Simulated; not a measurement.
**CH5ClSn: harmonic frequencies at the relaxed geometry in Python**

At which frequencies does CH5ClSn vibrate? Aim: harmonic frequencies at the relaxed geometry, for CH5ClSn, run from a script.

Computed with an electronic-structure code through its Python package. Level of theory: B3LYP/def2-SVP.

**1. Starting point**

Bond lengths: C1–Sn2 2.075 Å, Sn2–Cl3 2.333 Å, C1–H4 1.144 Å, C1–H5 1.133 Å, C1–H6 1.146 Å, Sn2–H7 1.752 Å, Sn2–H8 1.735 Å. Angles: C1–Sn2–Cl3 108.7°, C1–Sn2–H7 110.1°, C1–Sn2–H8 110.2°, Cl3–Sn2–H7 109.0°, Cl3–Sn2–H8 108.1°, H7–Sn2–H8 110.7°, Sn2–C1–H4 110.0°, Sn2–C1–H5 112.4°, Sn2–C1–H6 113.1°, H4–C1–H5 109.1°, H4–C1–H6 104.9°, H5–C1–H6 107.1°.

The script holds or builds the structure itself.

**2. Script**

File ch5clsn.py:

```python
"""Vibrations of CH5ClSn."""

from dataclasses import dataclass
import itertools

import dft
from ase.data import atomic_numbers, covalent_radii
import numpy as np


@dataclass(frozen=True)
class Settings:
    basis_set: str = "def2-SVP"
    functional: str = "b3lyp"


cfg = Settings()

geometry_ang = [
    ("C", (-0.8498, 0.6916, -0.199)),
    ("Sn", (0.63, -0.709, 0.1953)),
    ("Cl", (2.711, 0.2821, -0.1622)),
    ("H", (-0.7401, 1.0877, -1.2668)),
    ("H", (-1.8916, 0.2669, -0.0669)),
    ("H", (-0.7781, 1.6201, 0.4684)),
    ("H", (0.5282, -1.2393, 1.8615)),
    ("H", (0.4826, -2.0572, -0.8861)),
]
molecule = dft.Crystal.molecule()
for symbol, xyz in geometry_ang:
    molecule = molecule.atom(symbol, xyz)

base = molecule.calculation()
base = base.basis(gaussian=cfg.basis_set)
base = base.functional(cfg.functional)
symbols = [site.symbol for site in molecule.cartesian_sites]
start = np.array([site.position_ang for site in molecule.cartesian_sites], dtype=float)
summary = base.relax(force_tolerance=0.003, max_steps=100).run().report
end = np.array(summary["positions_ang"])

# pairs closer than 1.2 times the sum of covalent radii, before or after
radius = [covalent_radii[atomic_numbers[s]] for s in symbols]
span = lambda where, i, j: np.linalg.norm(where[i] - where[j])
bonded = [(i, j) for i, j in itertools.combinations(range(len(symbols)), 2) if min(span(start, i, j), span(end, i, j)) < 1.2 * (radius[i] + radius[j])]
print("pair        before    after (A)")
for i, j in bonded:
    print(f"{symbols[i]}{i}-{symbols[j]}{j}".ljust(10), f"{span(start, i, j):8.4f} {span(end, i, j):8.4f}")

# frequencies need a stationary point, so they are taken at the relaxed geometry
minimum = dft.Crystal.molecule()
for symbol, place in zip(symbols, end):
    minimum = minimum.atom(symbol, place.tolist())
vibrating = (
    minimum.calculation()
    .basis(gaussian=cfg.basis_set)
    .functional(cfg.functional)
    .phonons(temperatures=(200, 600, 100))
)
vib = vibrating.run().report["vibrations"]
sums = vib["harmonic_sums"]
modes = [m["omega_inv_cm"] for m in sums["modes_at_gamma"] if m["rigid_motion"] == "no"]
print("frequencies (1/cm):", " ".join(f"{w:.0f}" for w in modes))
print("imaginary modes:", sum(w < 0 for w in modes), " zero-point energy:", round(sums["zero_point_energy_ev"], 4), "eV")
print("T (K)   F_vib (eV)   S_vib (meV/K)   C_vib (meV/K)")
for row in zip(sums["temperatures_k"], sums["vibrational_free_energy_ev"], vib["entropy_ev_per_k"], vib["heat_capacity_ev_per_k"]):
    print(f"{row[0]:6.1f} {row[1]:11.4f} {1000 * row[2]:13.4f} {1000 * row[3]:15.4f}")

# all hydrogen replaced by deuterium
heavier = vibrating.phonons(masses={"H": 2.014102}).run().report["vibrations"]["harmonic_sums"]
print("deuterated (1/cm):", " ".join(f"{m['omega_inv_cm']:.0f}" for m in heavier["modes_at_gamma"] if m["rigid_motion"] == "no"))
print("zero-point energy falls by", round(sums["zero_point_energy_ev"] - heavier["zero_point_energy_ev"], 4), "eV")
```

**3. What the engine is handed**

The engine receives this input (first run):

```yaml
crystal:
  periodic: [false, false, false]
  atoms:
    - { symbol: C, position_ang: [-0.8498, 0.6916, -0.199] }
    - { symbol: Sn, position_ang: [0.63, -0.709, 0.1953] }
    - { symbol: Cl, position_ang: [2.711, 0.2821, -0.1622] }
    - { symbol: H, position_ang: [-0.7401, 1.0877, -1.2668] }
    - { symbol: H, position_ang: [-1.8916, 0.2669, -0.0669] }
    - { symbol: H, position_ang: [-0.7781, 1.6201, 0.4684] }
    - { symbol: H, position_ang: [0.5282, -1.2393, 1.8615] }
    - { symbol: H, position_ang: [0.4826, -2.0572, -0.8861] }
basis:
  gaussian:
    orbitals: def2-SVP
hamiltonian:
  xc: b3lyp
relax:
  f_tol: 0.003
  max_steps: 100
```

**4. Launch**

The run is started by

```sh
> python ch5clsn.py
```

The program printed:

```text
pair        before    after (A)
C0-Sn1       2.0753   2.1601
C0-H3        1.1442   1.0989
C0-H4        1.1328   1.1003
C0-H5        1.1457   1.0989
Sn1-Cl2      2.3325   2.3856
Sn1-H6       1.7515   1.7197
Sn1-H7       1.7346   1.7198
frequencies (1/cm): 68 125 357 360 513 517 612 702 777 791 1216 1430 1435 1899 1909 3049 3155 3167
imaginary modes: 0  zero-point energy: 1.3689 eV
T (K)   F_vib (eV)   S_vib (meV/K)   C_vib (meV/K)
 200.0      1.3395        0.3309          0.3846
 300.0      1.2968        0.5233          0.5689
 400.0      1.2351        0.7073          0.7111
 500.0      1.1557        0.8785          0.8239
 600.0      1.0598        1.0372          0.9163
deuterated (1/cm): 49 114 261 357 367 439 472 499 588 599 940 1035 1039 1347 1357 2184 2339 2348
zero-point energy falls by 0.3564 eV
```

Run time: 3.9 min. Hardware: 1 thread of Arm Neoverse V2, shared host; peak memory 0.25 GiB.

**5. What changed from run to run**

The engine's inputs for the other runs:

Run 2, against run 1:

```diff
@@ -4,8 +4,8 @@
-    - { symbol: C, position_ang: [-0.8498, 0.6916, -0.199] }
-    - { symbol: Sn, position_ang: [0.63, -0.709, 0.1953] }
-    - { symbol: Cl, position_ang: [2.711, 0.2821, -0.1622] }
-    - { symbol: H, position_ang: [-0.7401, 1.0877, -1.2668] }
-    - { symbol: H, position_ang: [-1.8916, 0.2669, -0.0669] }
-    - { symbol: H, position_ang: [-0.7781, 1.6201, 0.4684] }
-    - { symbol: H, position_ang: [0.5282, -1.2393, 1.8615] }
-    - { symbol: H, position_ang: [0.4826, -2.0572, -0.8861] }
+    - { symbol: C, position_ang: [-0.8966632914671037, 0.7504076140372589, -0.22142837459521572] }
+    - { symbol: Sn, position_ang: [0.5962278088211996, -0.7505147009840091, 0.2083607399834607] }
+    - { symbol: Cl, position_ang: [2.722099429568606, 0.27571331206712085, -0.1357494899470217] }
+    - { symbol: H, position_ang: [-0.788853174622954, 1.086449078177372, -1.2620808500782057] }
+    - { symbol: H, position_ang: [-1.9005603920230527, 0.3241996970690953, -0.07615874180817533] }
+    - { symbol: H, position_ang: [-0.7609102369431464, 1.6058920988940613, 0.4547489080278138] }
+    - { symbol: H, position_ang: [0.5823331973307749, -1.2630401415744117, 1.8498852603551936] }
+    - { symbol: H, position_ang: [0.5385266593356758, -2.0862069576864877, -0.8733774519378499] }
@@ -17,3 +17,5 @@
-relax:
-  f_tol: 0.003
-  max_steps: 100
+phonons:
+  temperatures:
+    t_min: 200.0
+    t_max: 600.0
+    t_step: 100.0
```

Run 3, against run 1:

```diff
@@ -4,8 +4,8 @@
-    - { symbol: C, position_ang: [-0.8498, 0.6916, -0.199] }
-    - { symbol: Sn, position_ang: [0.63, -0.709, 0.1953] }
-    - { symbol: Cl, position_ang: [2.711, 0.2821, -0.1622] }
-    - { symbol: H, position_ang: [-0.7401, 1.0877, -1.2668] }
-    - { symbol: H, position_ang: [-1.8916, 0.2669, -0.0669] }
-    - { symbol: H, position_ang: [-0.7781, 1.6201, 0.4684] }
-    - { symbol: H, position_ang: [0.5282, -1.2393, 1.8615] }
-    - { symbol: H, position_ang: [0.4826, -2.0572, -0.8861] }
+    - { symbol: C, position_ang: [-0.8966632914671037, 0.7504076140372589, -0.22142837459521572] }
+    - { symbol: Sn, position_ang: [0.5962278088211996, -0.7505147009840091, 0.2083607399834607] }
+    - { symbol: Cl, position_ang: [2.722099429568606, 0.27571331206712085, -0.1357494899470217] }
+    - { symbol: H, position_ang: [-0.788853174622954, 1.086449078177372, -1.2620808500782057] }
+    - { symbol: H, position_ang: [-1.9005603920230527, 0.3241996970690953, -0.07615874180817533] }
+    - { symbol: H, position_ang: [-0.7609102369431464, 1.6058920988940613, 0.4547489080278138] }
+    - { symbol: H, position_ang: [0.5823331973307749, -1.2630401415744117, 1.8498852603551936] }
+    - { symbol: H, position_ang: [0.5385266593356758, -2.0862069576864877, -0.8733774519378499] }
@@ -17,3 +17,7 @@
-relax:
-  f_tol: 0.003
-  max_steps: 100
+phonons:
+  temperatures:
+    t_min: 200.0
+    t_max: 600.0
+    t_step: 100.0
+  masses:
+    - { species: H, mass: 2.014102 }
```

Lines on the test bed's own set-up are left out of the output.

A comment line of the script is reworded here; the code is as run.

**6. The engine's runs**

One row for each of the 3 runs:

```csv
run,kind of run,energy from run 1 (eV),SCF cycles in all,CPU time (s)
1,relaxation,0.0000,82,32
2,phonons,0.0000,303,99
3,phonons,0.0000,303,100
```

**7. The relaxation of run 1, step by step**

Step by step:

```csv
step,E - E(step 1) (eV),largest force component (eV/Å)
1,0.0000,2.3870
2,-0.1497,0.4555
3,-0.1756,0.1411
4,-0.1800,0.0299
5,-0.1801,0.0061
6,-0.1801,0.0037
7,-0.1801,0.0002
8,-0.1801,0.0025
9,-0.1801,0.0036
10,-0.1801,0.0021
```

Step 1 is the start.

Before: Bond lengths: C1–Sn2 2.075 Å, Sn2–Cl3 2.333 Å, C1–H4 1.144 Å, C1–H5 1.133 Å, C1–H6 1.146 Å, Sn2–H7 1.752 Å, Sn2–H8 1.735 Å. Angles: C1–Sn2–Cl3 108.7°, C1–Sn2–H7 110.1°, C1–Sn2–H8 110.2°, Cl3–Sn2–H7 109.0°, Cl3–Sn2–H8 108.1°, H7–Sn2–H8 110.7°, Sn2–C1–H4 110.0°, Sn2–C1–H5 112.4°, Sn2–C1–H6 113.1°, H4–C1–H5 109.1°, H4–C1–H6 104.9°, H5–C1–H6 107.1°.

After: Bond lengths: C1–Sn2 2.160 Å, Sn2–Cl3 2.386 Å, C1–H4 1.099 Å, C1–H5 1.100 Å, C1–H6 1.099 Å, Sn2–H7 1.720 Å, Sn2–H8 1.720 Å. Angles: C1–Sn2–Cl3 106.8°, C1–Sn2–H7 113.0°, C1–Sn2–H8 113.0°, Cl3–Sn2–H7 105.8°, Cl3–Sn2–H8 105.9°, H7–Sn2–H8 111.6°, Sn2–C1–H4 109.5°, Sn2–C1–H5 109.6°, Sn2–C1–H6 109.5°, H4–C1–H5 109.5°, H4–C1–H6 109.4°, H5–C1–H6 109.5°.

**8. Vibrations**

Frequencies (cm⁻¹; negative: imaginary): 68, 125, 357, 360, 513, 517, 612, 702, 777, 791, 1216, 1430, 1435, 1899, 1909, 3049, 3155, 3167.

**9. Outcome**

| quantity | value |
| --- | --- |
| runs compared | 3 |
| highest frequency | 3167 cm⁻¹ |
| imaginary modes | 0 |
| zero-point energy | 1.369 eV |

Run 1: The relaxation took 9 moves; the largest shift is 0.078 Å, of atom 1 (C). All frequencies are real, so the geometry is a minimum. The values are harmonic; measured fundamentals also hold anharmonic shifts, mostly downward for stretches. The frequencies are harmonic and unscaled, in a modest basis. The result belongs to the one conformer reached from this start, and soft torsions count as harmonic oscillators. def2 sets replace the cores of elements past krypton by effective core potentials. b3lyp holds the VWN-RPA fit, as in Gaussian; the form of ORCA and Turbomole is b3lyp5.
